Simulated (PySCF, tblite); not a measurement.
# C₇H₁₄O: geometry, vibrations, single-point energies, part 2 of 4

tblite 0.8.0 and PySCF 2.14.0. Atoms count from 0.

### Step 8. Relaxing the molecule at PBE0-D3(BJ)/ma-def2-SVP

This step treats C₇H₁₃O−, `CCCC/C=C(/C)[O-]`.

What the job is given:

```
{"job": {"xc": "PBE0", "basis": "ma-def2-SVP", "d3": "d3bj", "grid": 1, "kind": "geom"}, "charge": -1, "multiplicity": 1}
C     -3.459083     0.609541     0.564867
C     -2.415392    -0.412132     0.123365
C     -1.051770     0.223051    -0.140569
C      0.004490    -0.800403    -0.590708
C      1.347059    -0.185943    -0.840123
C      2.431569    -0.458798    -0.061091
C      3.746570     0.267160    -0.445438
O      2.481721    -1.247078     0.930790
H     -4.419983     0.132358     0.760079
H     -3.602367     1.366377    -0.205294
H     -3.133388     1.109793     1.474958
H     -2.307009    -1.174686     0.898719
H     -2.763361    -0.913919    -0.784939
H     -0.695068     0.709759     0.769860
H     -1.154923     0.994869    -0.911063
H      0.135958    -1.546522     0.196439
H     -0.383816    -1.313372    -1.488240
H      1.418928     0.515211    -1.665862
H      4.517014    -0.469690    -0.680443
H      4.099617     0.858336     0.401695
H      3.611356     0.924257    -1.304618
```

What it wrote:

```text
step   0  E = -349.16557820  max force = 0.023694
step   1  E = -349.16830412  max force = 0.003342
step   2  E = -349.16837868  max force = 0.000359
step   3  E = -349.16837323  max force = 0.000624
step   4  E = -349.16836954  max force = 0.000516
step   5  E = -349.16836839  max force = 0.000098
step   6  E = -349.16836684  max force = 0.000108
optimisation converged
```

Wall time 1.8 min (1 thread of Intel Xeon Platinum 8488C, shared host); peak memory 0.9 GiB.

The steps of the relaxation:

| step | energy from step 0 (eV) | largest force component (eV/Å) |
| --- | --- | --- |
| 0 | 0.0000 | 1.2184 |
| 1 | -0.0742 | 0.1719 |
| 2 | -0.0762 | 0.0185 |
| 3 | -0.0761 | 0.0321 |
| 4 | -0.0760 | 0.0265 |
| 5 | -0.0759 | 0.0050 |
| 6 | -0.0759 | 0.0056 |

Distances of close pairs at the start and the end, largest changes first:

| bond | before (Å) | after (Å) | change (Å) |
| --- | --- | --- | --- |
| C4–C5 | 1.363 | 1.390 | +0.027 |
| C5–C6 | 1.550 | 1.531 | -0.019 |
| C0–H10 | 1.088 | 1.103 | +0.014 |
| C0–H9 | 1.089 | 1.103 | +0.014 |
| C6–H20 | 1.090 | 1.103 | +0.013 |
| C3–H15 | 1.093 | 1.106 | +0.013 |
| C0–H8 | 1.090 | 1.104 | +0.013 |
| C2–H13 | 1.092 | 1.105 | +0.013 |

The end geometry stands in the next job.

```csv
at the end point,value
point group (found at 0.08 Å tolerance),C1
"rotational constants (GHz, main isotopes)","5.733, 0.696, 0.674"
```

### Step 9. Single point (C₇H₁₃O−, CCCC/C=C(/C)[O-]): wB97X-D3(BJ)/ma-def2-SVP

Geometry: PBE0-D3(BJ)/ma-def2-SVP.

What the job is given:

```
{"job": {"kind": "sp", "xc": "wB97X", "basis": "ma-def2-SVP", "d3": "d3bj", "grid": 2}, "charge": -1, "multiplicity": 1}
C     -3.445655     0.663414     0.684027
C     -2.422702    -0.349023     0.188978
C     -1.051216     0.246868    -0.104263
C     -0.026938    -0.759015    -0.641383
C      1.325048    -0.194351    -0.935483
C      2.428782    -0.497231    -0.146426
C      3.762004     0.152287    -0.526953
O      2.454965    -1.264861     0.864108
H     -4.426126     0.201233     0.891051
H     -3.605629     1.462749    -0.059395
H     -3.104607     1.149958     1.613124
H     -2.310031    -1.156261     0.935422
H     -2.805453    -0.842225    -0.724204
H     -0.638226     0.703751     0.813062
H     -1.162822     1.076557    -0.829295
H      0.114903    -1.553775     0.113950
H     -0.477954    -1.249250    -1.533571
H      1.440029     0.489534    -1.785536
H      4.509512    -0.635783    -0.725041
H      4.138733     0.740097     0.328350
H      3.691963     0.810061    -1.409790
```

What it wrote:

```text
coarse grid: 16752 points
cycle   1  E = -349.5179796317  dE =  9.821e-01  |g| = 8.433e-01  |ddm| = 5.383e+00
cycle   2  E = -349.4000799837  dE =  1.179e-01  |g| = 1.211e+00  |ddm| = 2.677e+01
cycle   3  E = -349.6872542760  dE = -2.872e-01  |g| = 1.046e-01  |ddm| = 2.350e+01
cycle   4  E = -349.6897364315  dE = -2.482e-03  |g| = 5.376e-02  |ddm| = 6.488e-01
cycle   5  E = -349.6905221700  dE = -7.857e-04  |g| = 8.416e-03  |ddm| = 4.622e-01
cycle   6  E = -349.6905623229  dE = -4.015e-05  |g| = 4.538e-03  |ddm| = 1.861e-01
cycle   7  E = -349.6905734421  dE = -1.112e-05  |g| = 1.327e-03  |ddm| = 1.001e-01
cycle   8  E = -349.6905757415  dE = -2.299e-06  |g| = 3.946e-04  |ddm| = 5.839e-02
final grid: 159504 points
cycle   9  E = -349.7424362428  dE = -2.432e-05  |g| = 5.390e-03  |ddm| = 6.593e-02
cycle  10  E = -349.7424331999  dE =  3.043e-06  |g| = 6.963e-03  |ddm| = 2.723e-02
cycle  11  E = -349.7424422526  dE = -9.053e-06  |g| = 4.269e-04  |ddm| = 2.183e-02
cycle  12  E = -349.7424423000  dE = -4.740e-08  |g| = 1.868e-04  |ddm| = 2.067e-03
cycle  13  E = -349.7424423117  dE = -1.174e-08  |g| = 2.845e-05  |ddm| = 2.094e-03
cycle  14  E = -349.7424423124  dE = -6.883e-10  |g| = 1.860e-05  |ddm| = 7.531e-04
converged SCF energy = -349.7424423124
```

Wall time 16 s (1 thread of Intel Xeon Platinum 8488C, shared host); peak memory 1 GiB.

### Step 10. Single point (C₇H₁₄O): wB97X-D3(BJ)/ma-def2-SVP in ethanol

Geometry: PBE0-D3(BJ)/ma-def2-SVP.

What the job is given:

```
{"job": {"kind": "sp", "xc": "wB97X", "basis": "ma-def2-SVP", "d3": "d3bj", "grid": 2, "solvent": "ethanol"}, "charge": 0, "multiplicity": 1}
C     -3.656747     0.499715     0.341579
C     -2.443652    -0.404182     0.187294
C     -1.134315     0.358116     0.034445
C      0.080347    -0.545196    -0.122564
C      1.379781     0.223243    -0.270573
C      2.610361    -0.643524    -0.432112
C      3.924383     0.080734    -0.594879
O      2.547191    -1.851516    -0.431599
H     -4.585219    -0.080981     0.452154
H     -3.779573     1.157393    -0.534184
H     -3.563418     1.147615     1.228180
H     -2.369208    -1.077395     1.059433
H     -2.581096    -1.064308    -0.687183
H     -0.993946     1.017635     0.910893
H     -1.207242     1.033638    -0.838064
H      0.159510    -1.224096     0.742667
H     -0.050274    -1.204546    -0.996645
H      1.550852     0.885689     0.598258
H      1.339498     0.909395    -1.136925
H      4.744235    -0.642020    -0.688773
H      4.108642     0.739689     0.268241
H      3.896704     0.724873    -1.488055
```

What it wrote:

```text
final grid: 164872 points
cycle   1  E = -350.3515887705  dE = -1.318e-03  |g| = 3.904e-02  |ddm| = 4.550e-01
cycle   2  E = -350.3515898489  dE = -1.078e-06  |g| = 4.440e-02  |ddm| = 1.049e-01
cycle   3  E = -350.3519553174  dE = -3.655e-04  |g| = 4.798e-03  |ddm| = 5.022e-02
cycle   4  E = -350.3519690753  dE = -1.376e-05  |g| = 9.844e-04  |ddm| = 2.692e-02
cycle   5  E = -350.3519696258  dE = -5.505e-07  |g| = 3.568e-04  |ddm| = 5.066e-03
cycle   6  E = -350.3519696757  dE = -4.993e-08  |g| = 8.192e-05  |ddm| = 1.884e-03
cycle   7  E = -350.3519696801  dE = -4.374e-09  |g| = 2.199e-05  |ddm| = 1.022e-03
converged SCF energy = -350.3519696801
```

Run time: 16 s. Hardware: 1 thread of Intel Xeon Platinum 8488C, shared host; peak memory 1.4 GiB.

### Step 11. Single point (C7H13O−, CCCC/C=C(/C)[O-]): wB97X-D3(BJ)/ma-def2-SVP in ethanol

Geometry: PBE0-D3(BJ)/ma-def2-SVP.

What the job is given:

```
{"job": {"kind": "sp", "xc": "wB97X", "basis": "ma-def2-SVP", "d3": "d3bj", "grid": 2, "solvent": "ethanol"}, "charge": -1, "multiplicity": 1}
C     -3.445655     0.663414     0.684027
C     -2.422702    -0.349023     0.188978
C     -1.051216     0.246868    -0.104263
C     -0.026938    -0.759015    -0.641383
C      1.325048    -0.194351    -0.935483
C      2.428782    -0.497231    -0.146426
C      3.762004     0.152287    -0.526953
O      2.454965    -1.264861     0.864108
H     -4.426126     0.201233     0.891051
H     -3.605629     1.462749    -0.059395
H     -3.104607     1.149958     1.613124
H     -2.310031    -1.156261     0.935422
H     -2.805453    -0.842225    -0.724204
H     -0.638226     0.703751     0.813062
H     -1.162822     1.076557    -0.829295
H      0.114903    -1.553775     0.113950
H     -0.477954    -1.249250    -1.533571
H      1.440029     0.489534    -1.785536
H      4.509512    -0.635783    -0.725041
H      4.138733     0.740097     0.328350
H      3.691963     0.810061    -1.409790
```

What it wrote:

```text
final grid: 159504 points
cycle   1  E = -349.8346887098  dE = -4.725e-03  |g| = 4.575e-02  |ddm| = 1.746e+00
cycle   2  E = -349.8351574308  dE = -4.687e-04  |g| = 4.122e-02  |ddm| = 3.354e-01
cycle   3  E = -349.8355155179  dE = -3.581e-04  |g| = 1.047e-02  |ddm| = 1.013e-01
cycle   4  E = -349.8355699846  dE = -5.447e-05  |g| = 4.240e-03  |ddm| = 6.482e-02
cycle   5  E = -349.8355824494  dE = -1.246e-05  |g| = 9.268e-04  |ddm| = 3.166e-02
cycle   6  E = -349.8355835320  dE = -1.083e-06  |g| = 3.720e-04  |ddm| = 1.297e-02
cycle   7  E = -349.8355836809  dE = -1.489e-07  |g| = 1.427e-04  |ddm| = 5.533e-03
cycle   8  E = -349.8355836953  dE = -1.441e-08  |g| = 3.670e-05  |ddm| = 1.023e-03
cycle   9  E = -349.8355836965  dE = -1.206e-09  |g| = 9.486e-06  |ddm| = 4.786e-04
converged SCF energy = -349.8355836965
```

Run time: 17 s. Hardware: 1 thread of Intel Xeon Platinum 8488C, shared host; peak memory 1.3 GiB.

### Step 12. Single point (C₇H₁₄O): wB97X-D3(BJ)/ma-def2-SVP in acetone

Geometry: PBE0-D3(BJ)/ma-def2-SVP.

What the job is given:

```
{"job": {"kind": "sp", "xc": "wB97X", "basis": "ma-def2-SVP", "d3": "d3bj", "grid": 2, "solvent": "acetone"}, "charge": 0, "multiplicity": 1}
C     -3.656747     0.499715     0.341579
C     -2.443652    -0.404182     0.187294
C     -1.134315     0.358116     0.034445
C      0.080347    -0.545196    -0.122564
C      1.379781     0.223243    -0.270573
C      2.610361    -0.643524    -0.432112
C      3.924383     0.080734    -0.594879
O      2.547191    -1.851516    -0.431599
H     -4.585219    -0.080981     0.452154
H     -3.779573     1.157393    -0.534184
H     -3.563418     1.147615     1.228180
H     -2.369208    -1.077395     1.059433
H     -2.581096    -1.064308    -0.687183
H     -0.993946     1.017635     0.910893
H     -1.207242     1.033638    -0.838064
H      0.159510    -1.224096     0.742667
H     -0.050274    -1.204546    -0.996645
H      1.550852     0.885689     0.598258
H      1.339498     0.909395    -1.136925
H      4.744235    -0.642020    -0.688773
H      4.108642     0.739689     0.268241
H      3.896704     0.724873    -1.488055
```

What it wrote:

```text
final grid: 164872 points
cycle   1  E = -350.3514563590  dE = -1.280e-03  |g| = 3.858e-02  |ddm| = 4.495e-01
cycle   2  E = -350.3514541789  dE =  2.180e-06  |g| = 4.398e-02  |ddm| = 1.031e-01
cycle   3  E = -350.3518123714  dE = -3.582e-04  |g| = 4.691e-03  |ddm| = 4.971e-02
cycle   4  E = -350.3518254466  dE = -1.308e-05  |g| = 9.733e-04  |ddm| = 2.609e-02
cycle   5  E = -350.3518259835  dE = -5.370e-07  |g| = 3.519e-04  |ddm| = 5.031e-03
cycle   6  E = -350.3518260320  dE = -4.849e-08  |g| = 8.086e-05  |ddm| = 1.857e-03
cycle   7  E = -350.3518260363  dE = -4.259e-09  |g| = 2.173e-05  |ddm| = 1.009e-03
converged SCF energy = -350.3518260363
```

It took 16 s on 1 thread of Intel Xeon Platinum 8488C, shared host; peak memory 1.4 GiB.

### Step 13. Single point (C7H13O−, CCCC/C=C(/C)[O-]): wB97X-D3(BJ)/ma-def2-SVP in acetone

Geometry: PBE0-D3(BJ)/ma-def2-SVP.

What the job is given:

```
{"job": {"kind": "sp", "xc": "wB97X", "basis": "ma-def2-SVP", "d3": "d3bj", "grid": 2, "solvent": "acetone"}, "charge": -1, "multiplicity": 1}
C     -3.445655     0.663414     0.684027
C     -2.422702    -0.349023     0.188978
C     -1.051216     0.246868    -0.104263
C     -0.026938    -0.759015    -0.641383
C      1.325048    -0.194351    -0.935483
C      2.428782    -0.497231    -0.146426
C      3.762004     0.152287    -0.526953
O      2.454965    -1.264861     0.864108
H     -4.426126     0.201233     0.891051
H     -3.605629     1.462749    -0.059395
H     -3.104607     1.149958     1.613124
H     -2.310031    -1.156261     0.935422
H     -2.805453    -0.842225    -0.724204
H     -0.638226     0.703751     0.813062
H     -1.162822     1.076557    -0.829295
H      0.114903    -1.553775     0.113950
H     -0.477954    -1.249250    -1.533571
H      1.440029     0.489534    -1.785536
H      4.509512    -0.635783    -0.725041
H      4.138733     0.740097     0.328350
H      3.691963     0.810061    -1.409790
```

What it wrote:

```text
final grid: 159504 points
cycle   1  E = -349.8337325347  dE = -4.609e-03  |g| = 4.525e-02  |ddm| = 1.731e+00
cycle   2  E = -349.8341846412  dE = -4.521e-04  |g| = 4.087e-02  |ddm| = 3.301e-01
cycle   3  E = -349.8345359259  dE = -3.513e-04  |g| = 1.030e-02  |ddm| = 1.006e-01
cycle   4  E = -349.8345882608  dE = -5.233e-05  |g| = 4.172e-03  |ddm| = 6.337e-02
cycle   5  E = -349.8346003179  dE = -1.206e-05  |g| = 9.112e-04  |ddm| = 3.117e-02
cycle   6  E = -349.8346013581  dE = -1.040e-06  |g| = 3.656e-04  |ddm| = 1.278e-02
cycle   7  E = -349.8346015015  dE = -1.434e-07  |g| = 1.399e-04  |ddm| = 5.485e-03
cycle   8  E = -349.8346015154  dE = -1.385e-08  |g| = 3.604e-05  |ddm| = 1.016e-03
cycle   9  E = -349.8346015165  dE = -1.160e-09  |g| = 9.235e-06  |ddm| = 4.678e-04
converged SCF energy = -349.8346015165
```

Wall time 17 s (1 thread of Intel Xeon Platinum 8488C, shared host); peak memory 1.3 GiB.

### Step 14. Optimising the geometry with GFN2-xTB

This step treats C₇H₁₃O−, `C=C([O-])CCCCC`.

What the job is given:

```
{"job": {"kind": "relax", "xc": "GFN2-xTB", "basis": "xTB"}, "charge": -1, "multiplicity": 1}
C     -3.640500     0.493600     0.336300
C     -2.454400    -0.395500     0.164300
C     -1.116900     0.350500     0.037600
C      0.077900    -0.530600    -0.143200
C      1.376600     0.219400    -0.259200
C      2.599400    -0.645200    -0.440900
C      3.924800     0.086600    -0.605900
O      2.558600    -1.842500    -0.426600
H     -4.576200    -0.087800     0.450900
H     -3.788900     1.154700    -0.528900
H     -3.570300     1.143600     1.221300
H     -2.377700    -1.084100     1.059300
H     -2.592300    -1.062000    -0.670600
H     -0.986500     1.015700     0.902000
H     -1.214700     1.050600    -0.837600
H      0.153100    -1.222200     0.763700
H     -0.049100    -1.198400    -0.993600
H      1.547300     0.874300     0.594800
H      1.337400     0.915300    -1.128500
H      4.118000     0.742500     0.277100
H      3.889200     0.737400    -1.482900
```

What it wrote:

```text
step      E/eV     max force
  0    -701.13430    4.094
  1    -701.39301    2.635
  2    -701.47907    0.846
  3    -701.51210    0.631
  4    -701.53975    0.245
  5    -701.54481    0.164
  6    -701.54842    0.159
  7    -701.55005    0.139
  8    -701.55133    0.088
  9    -701.55275    0.108
 10    -701.55541    0.157
 11    -701.56206    0.299
 12    -701.56902    0.722
 13    -701.58839    0.615
 14    -701.63973    0.690
 15    -701.74278    1.895
 16    -701.84544    1.054
 17    -701.94341    1.090
 18    -702.16326    1.569
 19    -702.35707    1.711
 20    -702.53083    1.474
 21    -702.78946    1.491
 22    -702.78881    3.134
 23    -703.03663    1.000
 24    -703.15819    0.685
 25    -703.23754    0.609
 26    -703.27405    0.380
 27    -703.30345    0.352
 28    -703.32010    0.248
 29    -703.33193    0.251
 30    -703.34636    0.282
 31    -703.35577    0.223
 32    -703.36008    0.122
 33    -703.36204    0.078
 34    -703.36379    0.094
 35    -703.36544    0.096
 36    -703.36697    0.097
 37    -703.36843    0.091
 38    -703.36982    0.097
 39    -703.37091    0.106
 40    -703.37166    0.062
 41    -703.37227    0.068
 42    -703.37293    0.067
 43    -703.37364    0.063
 44    -703.37424    0.052
 45    -703.37466    0.041
 46    -703.37509    0.052
 47    -703.37560    0.061
 48    -703.37619    0.070
 49    -703.37682    0.069
 50    -703.37745    0.064
 51    -703.37802    0.055
 52    -703.37848    0.046
 53    -703.37883    0.046
 54    -703.37918    0.042
 55    -703.37958    0.057
 56    -703.38003    0.055
 57    -703.38047    0.051
 58    -703.38089    0.058
 59    -703.38135    0.053
 60    -703.38182    0.067
 61    -703.38226    0.062
 62    -703.38266    0.064
 63    -703.38307    0.059
 64    -703.38356    0.059
 65    -703.38412    0.061
 66    -703.38466    0.066
 67    -703.38515    0.056
 68    -703.38560    0.049
 69    -703.38597    0.048
 70    -703.38626    0.039
 71    -703.38649    0.038
 72    -703.38671    0.052
 73    -703.38693    0.053
 74    -703.38711    0.029
 75    -703.38723    0.026
 76    -703.38734    0.034
 77    -703.38747    0.052
 78    -703.38761    0.050
 79    -703.38772    0.032
 80    -703.38779    0.017
 81    -703.38784    0.019
 82    -703.38789    0.025
 83    -703.38796    0.023
 84    -703.38806    0.025
 85    -703.38817    0.026
 86    -703.38832    0.031
 87    -703.38854    0.044
 88    -703.38885    0.048
 89    -703.38925    0.048
 90    -703.38972    0.051
 91    -703.39031    0.067
 92    -703.39116    0.082
 93    -703.39249    0.102
 94    -703.39427    0.105
 95    -703.39570    0.156
 96    -703.39450    0.229
 97    -703.39800    0.113
 98    -703.39880    0.083
 99    -703.40007    0.081
100    -703.40154    0.104
101    -703.40239    0.067
102    -703.40274    0.070
103    -703.40308    0.038
104    -703.40328    0.041
105    -703.40383    0.028
106    -703.40397    0.026
107    -703.40420    0.028
108    -703.40440    0.040
109    -703.40460    0.033
110    -703.40479    0.033
111    -703.40499    0.030
112    -703.40527    0.035
113    -703.40559    0.044
114    -703.40588    0.042
115    -703.40616    0.052
116    -703.40646    0.051
117    -703.40701    0.050
118    -703.40764    0.055
119    -703.40835    0.060
120    -703.40904    0.053
121    -703.40950    0.078
122    -703.41003    0.087
123    -703.41038    0.046
124    -703.41068    0.025
125    -703.41083    0.027
126    -703.41111    0.030
127    -703.41132    0.032
128    -703.41157    0.029
129    -703.41175    0.025
130    -703.41186    0.021
131    -703.41194    0.018
132    -703.41201    0.018
133    -703.41209    0.023
134    -703.41218    0.027
135    -703.41230    0.028
136    -703.41246    0.027
137    -703.41267    0.030
138    -703.41290    0.039
139    -703.41313    0.043
140    -703.41335    0.040
141    -703.41360    0.034
142    -703.41389    0.043
143    -703.41422    0.042
144    -703.41453    0.038
145    -703.41480    0.034
146    -703.41505    0.030
147    -703.41529    0.042
148    -703.41554    0.040
149    -703.41577    0.043
150    -703.41593    0.032
151    -703.41602    0.032
152    -703.41609    0.031
153    -703.41617    0.021
154    -703.41624    0.023
155    -703.41632    0.016
156    -703.41638    0.022
157    -703.41646    0.021
158    -703.41655    0.023
159    -703.41664    0.018
160    -703.41671    0.023
161    -703.41676    0.017
162    -703.41682    0.017
163    -703.41690    0.016
164    -703.41696    0.016
165    -703.41701    0.013
166    -703.41704    0.009
```

The steps of the relaxation: (not every step is listed)

```csv
step,energy from step 0 (eV),largest force (eV/Å)
0,0.0000,4.0937
1,-0.2587,2.6352
2,-0.3448,0.8456
3,-0.3778,0.6308
4,-0.4054,0.2446
5,-0.4105,0.1640
6,-0.4141,0.1592
7,-0.4158,0.1386
8,-0.4170,0.0877
23,-1.9023,0.9999
38,-2.2355,0.0966
53,-2.2445,0.0459
68,-2.2513,0.0487
83,-2.2537,0.0230
98,-2.2645,0.0828
113,-2.2713,0.0439
128,-2.2773,0.0289
143,-2.2799,0.0418
158,-2.2822,0.0233
161,-2.2825,0.0169
162,-2.2825,0.0173
163,-2.2826,0.0156
164,-2.2827,0.0161
165,-2.2827,0.0125
166,-2.2827,0.0091
```

Close pairs (by a distance rule), those that changed most:

| bond | before (Å) | after (Å) | change (Å) |
| --- | --- | --- | --- |
| C5–C6 | 1.523 | 1.356 | -0.167 |
| C5–O7 | 1.198 | 1.268 | +0.070 |
| C4–C5 | 1.509 | 1.561 | +0.052 |
| C3–H15 | 1.143 | 1.094 | -0.049 |
| C1–H11 | 1.132 | 1.093 | -0.038 |
| C6–H19 | 1.117 | 1.082 | -0.034 |
| C0–C1 | 1.492 | 1.525 | +0.033 |
| C2–C3 | 1.496 | 1.528 | +0.032 |

The final coordinates are the input of the step that follows.

[end of part 2 of 4]
